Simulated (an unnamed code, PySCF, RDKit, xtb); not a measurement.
# CH9NOSi2: which of the isomers drawn lies lowest?, part 2 of 3

Which of a sample of isomers of CH9NOSi2 is the most stable in the gas at 298.15 K, and what are its properties? The sample is small against all isomers, and the most stable one of this formula need not be in it.

xtb, the unnamed code and PySCF; isolated molecules.

**5. Refinement at B3LYP-D3(BJ)/def2-SVP**

3 candidates are relaxed at B3LYP-D3(BJ)/def2-SVP (chosen among the lowest in one piece, one conformer a pattern). The first, c479c:

The input, input.yaml:

```yaml
crystal:
  periodic: [false, false, false]
  atoms:
    - {symbol: C, position_ang: [-0.867788, -1.567552, -0.673944]}
    - {symbol: "N", position_ang: [-0.008641, 1.334988, -1.067263]}
    - {symbol: O, position_ang: [-1.113010, -0.178963, -3.073879]}
    - {symbol: Si, position_ang: [-0.113028, -0.244061, -1.796290]}
    - {symbol: Si, position_ang: [-1.282199, 2.456468, -0.734234]}
    - {symbol: H, position_ang: [-0.977196, -2.508504, -1.202514]}
    - {symbol: H, position_ang: [-1.851447, -1.269122, -0.323836]}
    - {symbol: H, position_ang: [-0.245097, -1.747235, 0.196845]}
    - {symbol: H, position_ang: [1.261786, -0.553117, -2.205629]}
    - {symbol: H, position_ang: [-1.062476, 0.552239, -3.682985]}
    - {symbol: H, position_ang: [0.812226, 1.463562, -0.499654]}
    - {symbol: H, position_ang: [-2.134125, 2.045615, 0.390151]}
    - {symbol: H, position_ang: [-0.613764, 3.721181, -0.418631]}
    - {symbol: H, position_ang: [-2.090014, 2.567931, -1.948918]}
basis:
  gaussian:
    orbitals: def2-SVP
magnetization:
  spin_polarized: false
  initial_magnetization: 0
hamiltonian:
  xc: {name: B3LYP}
  dispersion: d3bj
scf:
  lower_state_search: "off"
relax:
  f_tol: 0.006
```

The run is started by

```console
$ dft run input.yaml --threads 2 --pin off --max-ram 5220MiB --events-out events.jsonl --progress --plain --runs-dir runs
```

What it wrote:

```text
Warning: RAYON_NUM_THREADS=2 ignored (pool sized by the plan → 2); use --threads N
The last accepted step is kept in runs//last_step.txt (removed where the run ends without a failure and the disk answers)
Functional definition: B3LYP
  name "B3LYP"
  parameter a0 = 0.2
  parameter ax = 0.72
  parameter ac = 0.81
  exchange = (1 - a0 - ax)*slater_x + ax*b88_x + a0*exact_x
  correlation = (1 - ac)*vwn_rpa_c + ac*lyp_c
these checks for a lower state are left out or cut short: stability, starts, cluster_reference, orbital_swaps, neighbouring_geometries, increment
1297 factors; integrals over basis functions are off by at most 4.8e-4 eV
mean field evaluation 1: about -20457.8880 eV, gradient 8.2e1 eV
mean field evaluation 2: about -20442.7446 eV, gradient 1.1e2 eV
mean field evaluation 4: about -20471.1690 eV, gradient 5.5e0 eV
mean field evaluation 8: about -20471.2471 eV, gradient 9.3e-2 eV
mean field evaluation 16: about -20471.2471 eV, gradient 4.7e-6 eV
mean field -20471.24712497 eV, -752.3044559329 hartree, gradient 4.7e-6 eV, S^2 0.000000; 0 other end points of the search recorded, 0 dependent functions left out
the calculation of the forces begins
reference -20471.24742340 eV, -752.3044669001 hartree; 29, 29 occupied and 94, 94 virtual orbitals, 1297 factors
relax step   1: F+E_penalty+E_count = -20471.81771832 eV  Δ(F+E_penalty+E_count) = +0.000e0 eV  max|allowed force component| = 1.192e0 eV/Å  Δτ_max = 0.0000 Å  (14 SCF iters, accepted)
these checks for a lower state are left out or cut short: stability, starts, cluster_reference, orbital_swaps, neighbouring_geometries, increment
1297 factors; integrals over basis functions are off by at most 5.0e-4 eV
mean field -20471.36251124 eV, -752.3086963003 hartree, gradient 2.6e-6 eV, S^2 0.000000; 0 other end points of the search recorded, 0 dependent functions left out
the calculation of the forces begins
reference -20471.36281194 eV, -752.3087073505 hartree; 29, 29 occupied and 94, 94 virtual orbitals, 1297 factors
relax step   2: F+E_penalty+E_count = -20471.92780854 eV  Δ(F+E_penalty+E_count) = -1.101e-1 eV  max|allowed force component| = 6.729e-1 eV/Å  Δτ_max = 0.0829 Å  (19 SCF iters, accepted)
these checks for a lower state are left out or cut short: stability, starts, cluster_reference, orbital_swaps, neighbouring_geometries, increment
1297 factors; integrals over basis functions are off by at most 5.2e-4 eV
mean field -20471.38180369 eV, -752.3094052848 hartree, gradient 2.2e-6 eV, S^2 0.000000; 0 other end points of the search recorded, 0 dependent functions left out
the calculation of the forces begins
reference -20471.38210517 eV, -752.3094163639 hartree; 29, 29 occupied and 94, 94 virtual orbitals, 1297 factors
relax step   3: F+E_penalty+E_count = -20471.94596862 eV  Δ(F+E_penalty+E_count) = -1.816e-2 eV  max|allowed force component| = 1.998e-1 eV/Å  Δτ_max = 0.0451 Å  (19 SCF iters, accepted)
[... from here on, the SCF cycles and remarks between the steps are left out ...]
relax step   4: F+E_penalty+E_count = -20471.94857962 eV  Δ(F+E_penalty+E_count) = -2.611e-3 eV  max|allowed force component| = 3.375e-1 eV/Å  Δτ_max = 0.1109 Å  (19 SCF iters, accepted)
relax step   5: F+E_penalty+E_count = -20471.95319470 eV  Δ(F+E_penalty+E_count) = -4.615e-3 eV  max|allowed force component| = 6.300e-2 eV/Å  Δτ_max = 0.0362 Å  (19 SCF iters, accepted)
relax step   6: F+E_penalty+E_count = -20471.95492531 eV  Δ(F+E_penalty+E_count) = -1.731e-3 eV  max|allowed force component| = 3.927e-2 eV/Å  Δτ_max = 0.0848 Å  (17 SCF iters, accepted)
relax step   7: F+E_penalty+E_count = -20471.95494447 eV  Δ(F+E_penalty+E_count) = -1.916e-5 eV  max|allowed force component| = 3.309e-1 eV/Å  Δτ_max = 0.1415 Å  (19 SCF iters, accepted)
relax step   8: F+E_penalty+E_count = -20471.95654200 eV  Δ(F+E_penalty+E_count) = -1.598e-3 eV  max|allowed force component| = 1.359e-1 eV/Å  Δτ_max = 0.0508 Å  (18 SCF iters, accepted)
relax step   9: F+E_penalty+E_count = -20471.95737947 eV  Δ(F+E_penalty+E_count) = -8.375e-4 eV  max|allowed force component| = 1.321e-2 eV/Å  Δτ_max = 0.0318 Å  (19 SCF iters, accepted)
relax step  10: F+E_penalty+E_count = -20471.95895674 eV  Δ(F+E_penalty+E_count) = -1.577e-3 eV  max|allowed force component| = 9.117e-2 eV/Å  Δτ_max = 0.1000 Å  (18 SCF iters, accepted)
relax step  11: F+E_penalty+E_count = -20471.95756855 eV  Δ(F+E_penalty+E_count) = +1.388e-3 eV  max|allowed force component| = 2.248e-1 eV/Å  Δτ_max = 0.1723 Å  (17 SCF iters, rejected (line search))
relax step  12: F+E_penalty+E_count = -20471.96029064 eV  Δ(F+E_penalty+E_count) = -1.334e-3 eV  max|allowed force component| = 5.825e-2 eV/Å  Δτ_max = 0.0837 Å  (18 SCF iters, accepted)
relax step  13: F+E_penalty+E_count = -20471.96154757 eV  Δ(F+E_penalty+E_count) = -1.257e-3 eV  max|allowed force component| = 6.840e-2 eV/Å  Δτ_max = 0.0975 Å  (18 SCF iters, accepted)
relax step  14: F+E_penalty+E_count = -20471.96174273 eV  Δ(F+E_penalty+E_count) = -1.952e-4 eV  max|allowed force component| = 1.425e-1 eV/Å  Δτ_max = 0.1459 Å  (18 SCF iters, accepted)
relax step  15: F+E_penalty+E_count = -20471.96364193 eV  Δ(F+E_penalty+E_count) = -1.899e-3 eV  max|allowed force component| = 1.014e-1 eV/Å  Δτ_max = 0.0237 Å  (14 SCF iters, accepted)
relax step  16: F+E_penalty+E_count = -20471.96567930 eV  Δ(F+E_penalty+E_count) = -2.037e-3 eV  max|allowed force component| = 7.209e-2 eV/Å  Δτ_max = 0.1075 Å  (18 SCF iters, accepted)
relax step  17: F+E_penalty+E_count = -20471.96845902 eV  Δ(F+E_penalty+E_count) = -2.780e-3 eV  max|allowed force component| = 5.446e-2 eV/Å  Δτ_max = 0.0912 Å  (18 SCF iters, accepted)
relax step  18: F+E_penalty+E_count = -20471.96834533 eV  Δ(F+E_penalty+E_count) = +1.137e-4 eV  max|allowed force component| = 2.513e-1 eV/Å  Δτ_max = 0.1954 Å  (16 SCF iters, rejected (line search))
relax step  19: F+E_penalty+E_count = -20471.95401889 eV  Δ(F+E_penalty+E_count) = +1.444e-2 eV  max|allowed force component| = 3.394e-1 eV/Å  Δτ_max = 0.0976 Å  (17 SCF iters, rejected (line search))
relax step  20: F+E_penalty+E_count = -20471.97095966 eV  Δ(F+E_penalty+E_count) = -2.501e-3 eV  max|allowed force component| = 2.026e-2 eV/Å  Δτ_max = 0.0468 Å  (18 SCF iters, accepted)
relax step  21: F+E_penalty+E_count = -20471.97365389 eV  Δ(F+E_penalty+E_count) = -2.694e-3 eV  max|allowed force component| = 4.251e-2 eV/Å  Δτ_max = 0.0957 Å  (18 SCF iters, accepted)
relax step  22: F+E_penalty+E_count = -20471.97424119 eV  Δ(F+E_penalty+E_count) = -5.873e-4 eV  max|allowed force component| = 1.972e-1 eV/Å  Δτ_max = 0.1471 Å  (17 SCF iters, accepted)
relax step  23: F+E_penalty+E_count = -20471.97720726 eV  Δ(F+E_penalty+E_count) = -2.966e-3 eV  max|allowed force component| = 8.777e-2 eV/Å  Δτ_max = 0.0295 Å  (13 SCF iters, accepted)
relax step  24: F+E_penalty+E_count = -20471.97900915 eV  Δ(F+E_penalty+E_count) = -1.802e-3 eV  max|allowed force component| = 3.723e-2 eV/Å  Δτ_max = 0.0414 Å  (19 SCF iters, accepted)
relax step  25: F+E_penalty+E_count = -20471.98152593 eV  Δ(F+E_penalty+E_count) = -2.517e-3 eV  max|allowed force component| = 6.614e-2 eV/Å  Δτ_max = 0.1268 Å  (16 SCF iters, accepted)
relax step  26: F+E_penalty+E_count = -20471.97841182 eV  Δ(F+E_penalty+E_count) = +3.114e-3 eV  max|allowed force component| = 2.587e-1 eV/Å  Δτ_max = 0.1955 Å  (16 SCF iters, rejected (line search))
relax step  27: F+E_penalty+E_count = -20471.95953021 eV  Δ(F+E_penalty+E_count) = +2.200e-2 eV  max|allowed force component| = 4.777e-1 eV/Å  Δτ_max = 0.0716 Å  (18 SCF iters, rejected (line search))
relax step  28: F+E_penalty+E_count = -20471.98264524 eV  Δ(F+E_penalty+E_count) = -1.119e-3 eV  max|allowed force component| = 2.028e-2 eV/Å  Δτ_max = 0.0358 Å  (18 SCF iters, accepted)
relax step  29: F+E_penalty+E_count = -20471.98428559 eV  Δ(F+E_penalty+E_count) = -1.640e-3 eV  max|allowed force component| = 4.466e-2 eV/Å  Δτ_max = 0.0978 Å  (18 SCF iters, accepted)
relax step  30: F+E_penalty+E_count = -20471.98341375 eV  Δ(F+E_penalty+E_count) = +8.718e-4 eV  max|allowed force component| = 1.724e-1 eV/Å  Δτ_max = 0.1448 Å  (17 SCF iters, rejected (line search))
relax step  31: F+E_penalty+E_count = -20471.97805945 eV  Δ(F+E_penalty+E_count) = +6.226e-3 eV  max|allowed force component| = 2.325e-1 eV/Å  Δτ_max = 0.0724 Å  (18 SCF iters, rejected (line search))
relax step  32: F+E_penalty+E_count = -20471.98503676 eV  Δ(F+E_penalty+E_count) = -7.512e-4 eV  max|allowed force component| = 1.125e-2 eV/Å  Δτ_max = 0.0362 Å  (18 SCF iters, accepted)
relax step  33: F+E_penalty+E_count = -20471.98601986 eV  Δ(F+E_penalty+E_count) = -9.831e-4 eV  max|allowed force component| = 2.598e-2 eV/Å  Δτ_max = 0.0732 Å  (18 SCF iters, accepted)
relax step  34: F+E_penalty+E_count = -20471.98656134 eV  Δ(F+E_penalty+E_count) = -5.415e-4 eV  max|allowed force component| = 8.339e-2 eV/Å  Δτ_max = 0.1094 Å  (17 SCF iters, accepted)
relax step  35: F+E_penalty+E_count = -20471.98726877 eV  Δ(F+E_penalty+E_count) = -7.074e-4 eV  max|allowed force component| = 5.720e-2 eV/Å  Δτ_max = 0.0342 Å  (18 SCF iters, accepted)
relax step  36: F+E_penalty+E_count = -20471.98777136 eV  Δ(F+E_penalty+E_count) = -5.026e-4 eV  max|allowed force component| = 2.270e-2 eV/Å  Δτ_max = 0.0230 Å  (13 SCF iters, accepted)
relax step  37: F+E_penalty+E_count = -20471.98819025 eV  Δ(F+E_penalty+E_count) = -4.189e-4 eV  max|allowed force component| = 2.653e-2 eV/Å  Δτ_max = 0.0518 Å  (18 SCF iters, accepted)
relax step  38: F+E_penalty+E_count = -20471.98788256 eV  Δ(F+E_penalty+E_count) = +3.077e-4 eV  max|allowed force component| = 9.928e-2 eV/Å  Δτ_max = 0.1195 Å  (17 SCF iters, rejected (line search))
relax step  39: F+E_penalty+E_count = -20471.98855461 eV  Δ(F+E_penalty+E_count) = -3.644e-4 eV  max|allowed force component| = 1.918e-2 eV/Å  Δτ_max = 0.0582 Å  (17 SCF iters, accepted)
relax step  40: F+E_penalty+E_count = -20471.98862057 eV  Δ(F+E_penalty+E_count) = -6.596e-5 eV  max|allowed force component| = 4.243e-2 eV/Å  Δτ_max = 0.0667 Å  (18 SCF iters, accepted)
relax step  41: F+E_penalty+E_count = -20471.98876185 eV  Δ(F+E_penalty+E_count) = -1.413e-4 eV  max|allowed force component| = 1.465e-2 eV/Å  Δτ_max = 0.0105 Å  (12 SCF iters, accepted)
relax step  42: F+E_penalty+E_count = -20471.98880468 eV  Δ(F+E_penalty+E_count) = -4.283e-5 eV  max|allowed force component| = 7.724e-3 eV/Å  Δτ_max = 0.0077 Å  (13 SCF iters, accepted)
relax step  43: F+E_penalty+E_count = -20471.98883874 eV  Δ(F+E_penalty+E_count) = -3.405e-5 eV  max|allowed force component| = 5.772e-3 eV/Å  Δτ_max = 0.0214 Å  (13 SCF iters, accepted)
these checks for a lower state are left out or cut short: stability, starts, cluster_reference, orbital_swaps, neighbouring_geometries, increment
1297 factors; integrals over basis functions are off by at most 6.0e-4 eV
mean field -20471.42162285 eV, -752.3108686117 hartree, gradient 2.5e-6 eV, S^2 0.000000; 0 other end points of the search recorded, 0 dependent functions left out
the calculation of the forces begins
reference -20471.42192153 eV, -752.3108795882 hartree; 29, 29 occupied and 94, 94 virtual orbitals, 1297 factors
relax step  44: F+E_penalty+E_count = -20471.98885163 eV  Δ(F+E_penalty+E_count) = -1.290e-5 eV  max|allowed force component| = 4.304e-3 eV/Å  Δτ_max = 0.0181 Å  (13 SCF iters, accepted)
Total energy: -20471.98915032 eV, -752.3317248616 hartree
Atom 0 at    -1.147547    -1.470077    -0.881849 Å, force     0.000131     0.000727    -0.000190 eV/Å
Atom 1 at     0.040377     1.286377    -0.965840 Å, force     0.001859     0.002836     0.000909 eV/Å
Atom 2 at    -0.754615    -0.105386    -3.300525 Å, force    -0.004304    -0.000966    -0.001424 eV/Å
Atom 3 at    -0.061762    -0.252785    -1.784278 Å, force     0.001522    -0.003800     0.002776 eV/Å
Atom 4 at    -1.251285     2.349365    -0.473609 Å, force    -0.003739     0.000407     0.000703 eV/Å
Atom 5 at    -1.206568    -2.423830    -1.429691 Å, force    -0.000345     0.000166    -0.000028 eV/Å
Atom 6 at    -2.171078    -1.075211    -0.781462 Å, force    -0.000350    -0.000586     0.000135 eV/Å
Atom 7 at    -0.754082    -1.670005     0.127261 Å, force     0.000208     0.000226    -0.000093 eV/Å
Atom 8 at     1.352924    -0.723273    -1.878223 Å, force     0.000541     0.001035    -0.000572 eV/Å
Atom 9 at    -0.367134     0.559004    -3.882334 Å, force     0.002163     0.001700    -0.000675 eV/Å
Atom 10 at     0.986489     1.629372    -0.814254 Å, force    -0.000793    -0.000198     0.000387 eV/Å
Atom 11 at    -1.097857     2.769249     0.952389 Å, force     0.001264    -0.000579    -0.002184 eV/Å
Atom 12 at    -1.323337     3.598147    -1.293976 Å, force     0.002052     0.000105     0.000300 eV/Å
Atom 13 at    -2.529299     1.602485    -0.634390 Å, force    -0.000208    -0.001073    -0.000044 eV/Å
Dipole moment:     0.271099     0.163342     0.013414 e Å
Checks for a lower state left out: stability, starts, cluster_reference, orbital_swaps, neighbouring_geometries, increment
```

Run time: 76 s. Hardware: 2 threads of Intel Xeon 6975P-C (Granite Rapids), shared host; peak memory 0.28 GiB.


After the run. Bond lengths: C1–Si4 1.864 Å, N2–Si4 1.746 Å, O3–Si4 1.674 Å, N2–Si5 1.744 Å, C1–H6 1.101 Å, C1–H7 1.102 Å, C1–H8 1.101 Å, Si4–H9 1.494 Å, O3–H10 0.964 Å, N2–H11 1.018 Å, Si5–H12 1.494 Å, Si5–H13 1.496 Å, Si5–H14 1.489 Å. Some angles: C1–Si4–N2 112.5°, C1–Si4–O3 104.8°, N2–Si4–O3 111.8°, Si4–N2–Si5 128.8°, C1–Si4–H9 112.1°, N2–Si4–H9 104.6°, O3–Si4–H9 111.3°, Si4–C1–H6 110.8°, Si4–C1–H7 110.6°, Si4–C1–H8 110.7°.

**6. After refinement**

| label | spin | r2SCAN-D4/def2-SVP (kcal/mol) | B3LYP-D3(BJ)/def2-SVP, relaxed (kcal/mol) | time |
| --- | --- | --- | --- | --- |
| c479c | singlet | 0.0 | 0.0 | 76 s |
| c559d | singlet | 1.1 | 1.2 | 31 s |
| c630a | singlet | 19.9 | 18.4 | 23 s |

c479c: Bond lengths: C1–Si4 1.864 Å, N2–Si4 1.746 Å, O3–Si4 1.674 Å, N2–Si5 1.744 Å, C1–H6 1.101 Å, C1–H7 1.102 Å, C1–H8 1.101 Å, Si4–H9 1.494 Å, O3–H10 0.964 Å, N2–H11 1.018 Å, Si5–H12 1.494 Å, Si5–H13 1.496 Å, Si5–H14 1.489 Å. Some angles: C1–Si4–N2 112.5°, C1–Si4–O3 104.8°, N2–Si4–O3 111.8°, Si4–N2–Si5 128.8°, C1–Si4–H9 112.1°, N2–Si4–H9 104.6°, O3–Si4–H9 111.3°, Si4–C1–H6 110.8°, Si4–C1–H7 110.6°, Si4–C1–H8 110.7°.

c559d: Bond lengths: C1–Si4 1.879 Å, N2–Si4 1.756 Å, N2–Si5 1.737 Å, O3–Si5 1.673 Å, C1–H6 1.102 Å, C1–H7 1.102 Å, C1–H8 1.102 Å, Si4–H9 1.496 Å, Si4–H10 1.493 Å, N2–H11 1.017 Å, Si5–H12 1.493 Å, Si5–H13 1.485 Å, O3–H14 0.965 Å. Some angles: C1–Si4–N2 110.1°, Si4–N2–Si5 128.3°, N2–Si5–O3 111.2°, C1–Si4–H9 108.7°, C1–Si4–H10 111.5°, N2–Si4–H9 111.5°, N2–Si4–H10 106.8°, Si4–C1–H6 109.8°, Si4–C1–H7 111.5°, Si4–C1–H8 110.7°.

c630a: Bond lengths: C1–N2 1.471 Å, N2–Si4 1.749 Å, N2–Si5 1.743 Å, O3–Si5 1.670 Å, C1–H6 1.104 Å, C1–H7 1.102 Å, C1–H8 1.106 Å, Si4–H9 1.496 Å, Si4–H10 1.495 Å, Si4–H11 1.488 Å, Si5–H12 1.485 Å, Si5–H13 1.489 Å, O3–H14 0.965 Å. Some angles: C1–N2–Si4 116.8°, C1–N2–Si5 116.8°, Si4–N2–Si5 126.1°, N2–Si5–O3 111.5°, N2–C1–H6 111.2°, N2–C1–H7 110.7°, N2–C1–H8 112.4°, N2–Si4–H9 112.1°, N2–Si4–H10 109.8°, N2–Si4–H11 108.7°.

**7. Are they minima? Harmonic frequencies**

The lowest few in one piece go on as finalists. In this search the thermal terms come from GFN2-xTB at its own nearest minimum. The first, c479c:

The input, start.xyz:

```xyz
14
c479c
C     -1.147547    -1.470077    -0.881849
N      0.040377     1.286377    -0.965840
O     -0.754615    -0.105386    -3.300525
Si    -0.061762    -0.252785    -1.784278
Si    -1.251285     2.349365    -0.473609
H     -1.206568    -2.423830    -1.429691
H     -2.171078    -1.075211    -0.781462
H     -0.754082    -1.670005     0.127261
H      1.352924    -0.723273    -1.878223
H     -0.367134     0.559004    -3.882334
H      0.986489     1.629372    -0.814254
H     -1.097857     2.769249     0.952389
H     -1.323337     3.598147    -1.293976
H     -2.529299     1.602485    -0.634390
```

The run is started by

```console
$ xtb start.xyz --gfn 2 --ohess tight
```

What it wrote, shortened:

```text
[...]
         ::                     SUMMARY                     ::
         :::::::::::::::::::::::::::::::::::::::::::::::::::::
         :: total energy             -17.268314790366 Eh    ::
         :: gradient norm              0.000275912495 Eh/a0 ::
         :: HOMO-LUMO gap              5.258695909447 eV    ::
         ::.................................................::
         :: SCC energy               -17.449841919356 Eh    ::
         :: -> isotropic ES            0.063952262248 Eh    ::
         :: -> anisotropic ES          0.006764869697 Eh    ::
         :: -> anisotropic XC          0.003451629043 Eh    ::
         :: -> dispersion             -0.009283083668 Eh    ::
         :: repulsion energy           0.181527128990 Eh    ::
         :: add. restraining           0.000000000000 Eh    ::
         :: total charge              -0.000000000000 e     ::
         :::::::::::::::::::::::::::::::::::::::::::::::::::::
[...]
          | TOTAL ENERGY              -17.268314790387 Eh   |
          | TOTAL ENTHALPY            -17.159535620708 Eh   |
          | TOTAL FREE ENERGY         -17.204767859958 Eh   |
          | GRADIENT NORM               0.000275935377 Eh/α |
[...]
```

**8. Thermal terms of the finalists**

As xtb prints them, at 298.15 K, with its own treatment of low modes:

| label | SMILES | spin | lowest mode (cm⁻¹) | zero-point (kcal/mol) | G − E (kcal/mol) |
| --- | --- | --- | --- | --- | --- |
| c479c | C[Si@@H](O)N[SiH3] | singlet | 9i | 61.6 | 39.9 |
| c559d | C[SiH2]N[SiH2]O | singlet | 40 | 62.1 | 41.2 |
| c630a | CN([SiH3])[SiH2]O | singlet | 52 | 61.1 | 40.2 |

c479c keeps an imaginary mode, a small one that points to a nearly free motion; the harmonic terms are rough for it.

**9. The final energy**

Single points at CCSD(T)/def2-SVP + MP2/def2-TZVPP - MP2/def2-SVP on the refined geometries decide the order.

c479c, CCSD(T)/def2-SVP:

The input, input.yaml:

```yaml
crystal:
  periodic: [false, false, false]
  atoms:
    - {symbol: C, position_ang: [-1.147547, -1.470077, -0.881849]}
    - {symbol: N, position_ang: [0.040377, 1.286377, -0.965840]}
    - {symbol: O, position_ang: [-0.754615, -0.105386, -3.300525]}
    - {symbol: Si, position_ang: [-0.061762, -0.252785, -1.784278]}
    - {symbol: Si, position_ang: [-1.251285, 2.349365, -0.473609]}
    - {symbol: H, position_ang: [-1.206568, -2.423830, -1.429691]}
    - {symbol: H, position_ang: [-2.171078, -1.075211, -0.781462]}
    - {symbol: H, position_ang: [-0.754082, -1.670005, 0.127261]}
    - {symbol: H, position_ang: [1.352924, -0.723273, -1.878223]}
    - {symbol: H, position_ang: [-0.367134, 0.559004, -3.882334]}
    - {symbol: H, position_ang: [0.986489, 1.629372, -0.814254]}
    - {symbol: H, position_ang: [-1.097857, 2.769249, 0.952389]}
    - {symbol: H, position_ang: [-1.323337, 3.598147, -1.293976]}
    - {symbol: H, position_ang: [-2.529299, 1.602485, -0.634390]}
basis:
  gaussian:
    orbitals: def2-SVP
correlation:
  method: ccsd_t
  frozen_orbitals: {Si: 5, C: 1, H: 0, "N": 1, O: 1}
```

The run is started by

```console
$ dft run input.yaml --threads 2 --pin off --max-ram 5220MiB --events-out events.jsonl --progress --plain --runs-dir runs
```

What it wrote, shortened:

```text
Warning: RAYON_NUM_THREADS=2 ignored (pool sized by the plan → 2); use --threads N
Functional definition: HF
  name "HF"
[...]
1216 factors; integrals over basis functions are off by at most 1.2e-3 eV
[...]
mean field -20410.78590711 eV, -750.0825471588 hartree, gradient 1.5e-6 eV, S^2 0.000000; 0 other end points of the search recorded, 0 dependent functions left out
13 core orbitals not correlated: weight in the atoms' cores, before any rotation towards them, 1.000 or more for the frozen orbitals, at most 0.000 for the correlated occupied ones
reference -20410.78590711 eV, -750.0825471588 hartree; 16, 16 occupied and 94, 94 virtual orbitals, 1216 factors
second order -19.07630893 eV of doubles, -0.00000000 eV of singles
cycle   1  -20.10897964 eV  change    -1.0e0 eV  update   9.8e-2
[...]
cycle   8  -20.76275173 eV  change    2.6e-5 eV  update   3.7e-5
perturbative correction -0.51307436 eV, -0.0188551349 hartree
Total energy: -20432.06173321 eV, -750.8644193464 hartree
```

Wall time 5.4 s (2 threads of Intel Xeon 6975P-C (Granite Rapids), shared host); peak memory 0.75 GiB.

(Continued in part 3 of 3.)
